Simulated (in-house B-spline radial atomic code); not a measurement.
# Mc³⁵⁺: binding energies from hole states

Wanted: ΔSCF binding energies of Mc³⁵⁺.

Method: Dirac-Hartree-Fock, average of configuration, Fermi nucleus, basis-set limit. Code: in-house B-spline radial atomic code version 1.

## 1. What is computed

* element: moscovium (Z = 115)
* charge: +35
* electrons: 80
* configuration: [Xe] 4f14 5d10 5f1 6s1
* Hamiltonian: Dirac-Coulomb
* nucleus: Fermi, rms radius 6.104 fm

The outer shells:

[Xe] 4f14 5d10 5f1 6s1
```
[Xe] core
4f [↑↓][↑↓][↑↓][↑↓][↑↓][↑↓][↑↓]
5d [↑↓][↑↓][↑↓][↑↓][↑↓]
5f [↑ ][  ][  ][  ][  ][  ][  ]
6s [↑ ]
```

The boxes draw the filling by Hund's rule, which heavy ions in jj coupling don't follow; these runs average over all states of the configuration.

The configuration is taken from the isoelectronic series, and need not be the lowest at this charge.

Settings, as recorded:

```ini
Z = 115
electrons = 80.0
configuration = [Xe] 4f14 5d10 5f1 6s1
hamiltonian = dirac
method = hf
spin_polarised = False
nucleus = fermi
rms_radius = 6.103572572549927
mass_number = 290
atomic_mass = 290.196235
speed_of_light = 137.035999084
```

This reference run was done before. Its total energy is -50401.515301 hartree, and its levels are (the highest eight at most):

| orbital | occupation | energy (eV) | <r> (bohr) |
| --- | --- | --- | --- |
| 5s1/2 | 2 | -1936.81 | 0.4207 |
| 5p1/2 | 2 | -1812.18 | 0.4242 |
| 5p3/2 | 4 | -1524.33 | 0.4939 |
| 5d3/2 | 4 | -1332.50 | 0.5063 |
| 5d5/2 | 6 | -1288.59 | 0.5247 |
| 5f5/2 | 0.428571 | -1069.07 | 0.5433 |
| 5f7/2 | 0.571429 | -1057.84 | 0.5513 |
| 6s1/2 | 1 | -1034.62 | 0.7254 |

## 2. The 3d5/2 hole

In configurations, a minus sign after the shell means j = l − 1/2 and a plus sign j = l + 1/2; the count of electrons follows.

Changes to the settings of step 1:

```diff
@@ -1,4 +1,4 @@
 Z = 115
-electrons = 80.0
-configuration = [Xe] 4f14 5d10 5f1 6s1
+electrons = 79.0
+configuration = 1s2 2s2 2p6 3s2 3p6 3d-4 3d+5 4s2 4p6 4d10 4f14 5s2 5p6 5d10 5f1 6s1
 hamiltonian = dirac
```

Results of the run (chosen fields of its result record, rounded):

```text
{
  "status": "converged",
  "iterations": 9,
  "energy [hartree]": {"total": -50115.6927896, "kinetic": 74193.5259802, "nuclear": -137751.97048, "coulomb": 14093.4079304, "exact_exchange": -650.656220023},
  "breit [hartree]": {"gaunt": 97.78606, "retardation": -9.734996, "frequency_dependence": -2.859065},
  "qed [hartree]": {"uehling": -38.03814, "wichmann_kroll": 2.433775},
  "recoil [hartree]": 0.04457736,
  "orbitals [hartree, bohr; first row names the columns]": [
    ["name", "occ", "eps", "<r>"],
    ["1s1/2", 2.0, -7655.4289, 0.0093174],
    ["2s1/2", 2.0, -1623.2757, 0.038154],
    ["2p1/2", 2.0, -1584.5475, 0.029332],
    ["2p3/2", 4.0, -1119.181, 0.043238],
    ["3s1/2", 2.0, -475.00525, 0.10139],
    ["3p1/2", 2.0, -456.10392, 0.093416],
    ["3p3/2", 4.0, -341.25544, 0.11795],
    ["3d3/2", 4.0, -311.8778, 0.10038],
    ["3d5/2", 5.0, -292.96186, 0.10741],
    ["4s1/2", 2.0, -169.12505, 0.21638],
    ["4p1/2", 2.0, -159.62652, 0.21139],
    ["4p3/2", 4.0, -125.73546, 0.25406],
    ["4d3/2", 4.0, -110.95957, 0.24428],
    ["4d5/2", 6.0, -105.50052, 0.25502],
    ["4f5/2", 6.0, -86.27231, 0.23323],
    ["4f7/2", 8.0, -84.546755, 0.23862],
    ["5s1/2", 2.0, -73.565944, 0.41696],
    ["5p1/2", 2.0, -68.986283, 0.41994],
    ["5p3/2", 4.0, -58.134134, 0.48833],
    ["5d3/2", 4.0, -51.073878, 0.49914],
    ["5d5/2", 6.0, -49.38724, 0.51718],
    ["5f5/2", 0.42857, -41.293808, 0.53224],
    ["5f7/2", 0.57143, -40.831993, 0.54043],
    ["6s1/2", 1.0, -39.567893, 0.716]
  ],
  "sum_r [bohr^k]": {"-1": 1199.025, "1": 19.79357, "2": 8.037221},
  "energy_minus_base [hartree]": 285.822511
}
```

It took 0.84 s on 1 thread, shared host.

energy_minus_base is the energy less that of the reference run.

## 3. The 4s hole

Changes to the settings of step 2:

```diff
@@ -2,3 +2,3 @@
 electrons = 79.0
-configuration = 1s2 2s2 2p6 3s2 3p6 3d-4 3d+5 4s2 4p6 4d10 4f14 5s2 5p6 5d10 5f1 6s1
+configuration = 1s2 2s2 2p6 3s2 3p6 3d10 4s1 4p6 4d10 4f14 5s2 5p6 5d10 5f1 6s1
 hamiltonian = dirac
```

Results of the run:

```text
{
  "status": "converged",
  "iterations": 12,
  "energy [hartree]": {"total": -50236.6319727, "kinetic": 74158.2494382, "nuclear": -137927.324109, "coulomb": 14186.6848177, "exact_exchange": -654.242119965},
  "breit [hartree]": {"gaunt": 98.04609, "retardation": -9.78296, "frequency_dependence": -2.876913},
  "qed [hartree]": {"uehling": -37.82458, "wichmann_kroll": 2.421486},
  "recoil [hartree]": 0.04407357,
  "orbitals [hartree, bohr; first row names the columns]": [
    ["name", "occ", "eps", "<r>"],
    ["1s1/2", 2.0, -7652.4476, 0.0093171],
    ["2s1/2", 2.0, -1619.7187, 0.038162],
    ["2p1/2", 2.0, -1581.0794, 0.029331],
    ["2p3/2", 4.0, -1115.8662, 0.043257],
    ["3s1/2", 2.0, -472.67904, 0.10164],
    ["3p1/2", 2.0, -453.57269, 0.093599],
    ["3p3/2", 4.0, -339.55931, 0.1182],
    ["3d3/2", 4.0, -309.39027, 0.10071],
    ["3d5/2", 6.0, -290.70142, 0.10728],
    ["4s1/2", 1.0, -167.11533, 0.21841],
    ["4p1/2", 2.0, -158.61991, 0.21212],
    ["4p3/2", 4.0, -125.05101, 0.25506],
    ["4d3/2", 4.0, -110.35967, 0.2454],
    ["4d5/2", 6.0, -105.01934, 0.25647],
    ["4f5/2", 6.0, -85.750736, 0.2348],
    ["4f7/2", 8.0, -84.160961, 0.23988],
    ["5s1/2", 2.0, -73.36007, 0.41764],
    ["5p1/2", 2.0, -68.827172, 0.42086],
    ["5p3/2", 4.0, -58.002329, 0.48932],
    ["5d3/2", 4.0, -50.94361, 0.50041],
    ["5d5/2", 6.0, -49.279429, 0.51837],
    ["5f5/2", 0.42857, -41.187637, 0.53386],
    ["5f7/2", 0.57143, -40.755305, 0.54167],
    ["6s1/2", 1.0, -41.041366, 0.71579]
  ],
  "sum_r [bohr^k]": {"-1": 1200.542, "1": 19.74789, "2": 8.044211},
  "energy_minus_base [hartree]": 164.883328
}
```

Run time: 0.88 s. Hardware: 1 thread, shared host.

## 4. The 4p1/2 hole

Changes to the settings of step 3:

```diff
@@ -2,3 +2,3 @@
 electrons = 79.0
-configuration = 1s2 2s2 2p6 3s2 3p6 3d10 4s1 4p6 4d10 4f14 5s2 5p6 5d10 5f1 6s1
+configuration = 1s2 2s2 2p6 3s2 3p6 3d10 4s2 4p-1 4p+4 4d10 4f14 5s2 5p6 5d10 5f1 6s1
 hamiltonian = dirac
```

Results of the run:

```text
{
  "status": "converged",
  "iterations": 9,
  "energy [hartree]": {"total": -50246.2346548, "kinetic": 74168.2639581, "nuclear": -137941.721639, "coulomb": 14181.9341719, "exact_exchange": -654.711145556},
  "breit [hartree]": {"gaunt": 97.8315, "retardation": -9.777446, "frequency_dependence": -2.893687},
  "qed [hartree]": {"uehling": -37.95448, "wichmann_kroll": 2.427532},
  "recoil [hartree]": 0.04466486,
  "orbitals [hartree, bohr; first row names the columns]": [
    ["name", "occ", "eps", "<r>"],
    ["1s1/2", 2.0, -7653.002, 0.0093167],
    ["2s1/2", 2.0, -1620.0324, 0.038156],
    ["2p1/2", 2.0, -1581.1527, 0.029334],
    ["2p3/2", 4.0, -1116.0646, 0.043254],
    ["3s1/2", 2.0, -472.91838, 0.10155],
    ["3p1/2", 2.0, -453.49987, 0.093677],
    ["3p3/2", 4.0, -339.67456, 0.1182],
    ["3d3/2", 4.0, -309.43518, 0.10069],
    ["3d5/2", 6.0, -290.79662, 0.10728],
    ["4s1/2", 2.0, -168.2149, 0.21702],
    ["4p1/2", 1.0, -159.10528, 0.21268],
    ["4p3/2", 4.0, -125.28033, 0.25484],
    ["4d3/2", 4.0, -110.16477, 0.24556],
    ["4d5/2", 6.0, -105.11383, 0.25634],
    ["4f5/2", 6.0, -85.697299, 0.23479],
    ["4f7/2", 8.0, -84.215717, 0.2398],
    ["5s1/2", 2.0, -73.420059, 0.41772],
    ["5p1/2", 2.0, -68.769599, 0.42057],
    ["5p3/2", 4.0, -58.029182, 0.48919],
    ["5d3/2", 4.0, -50.927434, 0.50047],
    ["5d5/2", 6.0, -49.292083, 0.51828],
    ["5f5/2", 0.42857, -41.186532, 0.53384],
    ["5f7/2", 0.57143, -40.761168, 0.5416],
    ["6s1/2", 1.0, -39.514071, 0.71692]
  ],
  "sum_r [bohr^k]": {"-1": 1200.673, "1": 19.74983, "2": 8.043848},
  "energy_minus_base [hartree]": 155.280646
}
```

It took 0.74 s on 1 thread, shared host.

## 5. The 4p3/2 hole

Changes to the settings of step 4:

```diff
@@ -2,3 +2,3 @@
 electrons = 79.0
-configuration = 1s2 2s2 2p6 3s2 3p6 3d10 4s2 4p-1 4p+4 4d10 4f14 5s2 5p6 5d10 5f1 6s1
+configuration = 1s2 2s2 2p6 3s2 3p6 3d10 4s2 4p-2 4p+3 4d10 4f14 5s2 5p6 5d10 5f1 6s1
 hamiltonian = dirac
```

Results of the run:

```text
{
  "status": "converged",
  "iterations": 9,
  "energy [hartree]": {"total": -50279.4865872, "kinetic": 74326.525984, "nuclear": -138157.800561, "coulomb": 14208.1416379, "exact_exchange": -656.353647808},
  "breit [hartree]": {"gaunt": 98.15519, "retardation": -9.783421, "frequency_dependence": -2.825982},
  "qed [hartree]": {"uehling": -38.02375, "wichmann_kroll": 2.43273},
  "recoil [hartree]": 0.044203,
  "orbitals [hartree, bohr; first row names the columns]": [
    ["name", "occ", "eps", "<r>"],
    ["1s1/2", 2.0, -7651.6942, 0.0093171],
    ["2s1/2", 2.0, -1619.2842, 0.03816],
    ["2p1/2", 2.0, -1580.539, 0.029332],
    ["2p3/2", 4.0, -1115.3264, 0.043261],
    ["3s1/2", 2.0, -472.36255, 0.10158],
    ["3p1/2", 2.0, -453.15128, 0.09361],
    ["3p3/2", 4.0, -339.1146, 0.11835],
    ["3d3/2", 4.0, -308.96723, 0.10074],
    ["3d5/2", 6.0, -290.26947, 0.10732],
    ["4s1/2", 2.0, -168.01066, 0.21703],
    ["4p1/2", 2.0, -158.6425, 0.21221],
    ["4p3/2", 3.0, -125.12537, 0.25584],
    ["4d3/2", 4.0, -110.21914, 0.2456],
    ["4d5/2", 6.0, -104.75512, 0.25671],
    ["4f5/2", 6.0, -85.549845, 0.23521],
    ["4f7/2", 8.0, -83.926263, 0.24027],
    ["5s1/2", 2.0, -73.349184, 0.41815],
    ["5p1/2", 2.0, -68.780114, 0.42119],
    ["5p3/2", 4.0, -57.95739, 0.48894],
    ["5d3/2", 4.0, -50.911445, 0.50078],
    ["5d5/2", 6.0, -49.243078, 0.51877],
    ["5f5/2", 0.42857, -41.151026, 0.53442],
    ["5f7/2", 0.57143, -40.717042, 0.54228],
    ["6s1/2", 1.0, -39.491991, 0.71729]
  ],
  "sum_r [bohr^k]": {"-1": 1202.553, "1": 19.72573, "2": 8.036438},
  "energy_minus_base [hartree]": 122.028714
}
```

Run time: 0.84 s. Hardware: 1 thread, shared host.

(Part 1 of 2 ends here.)
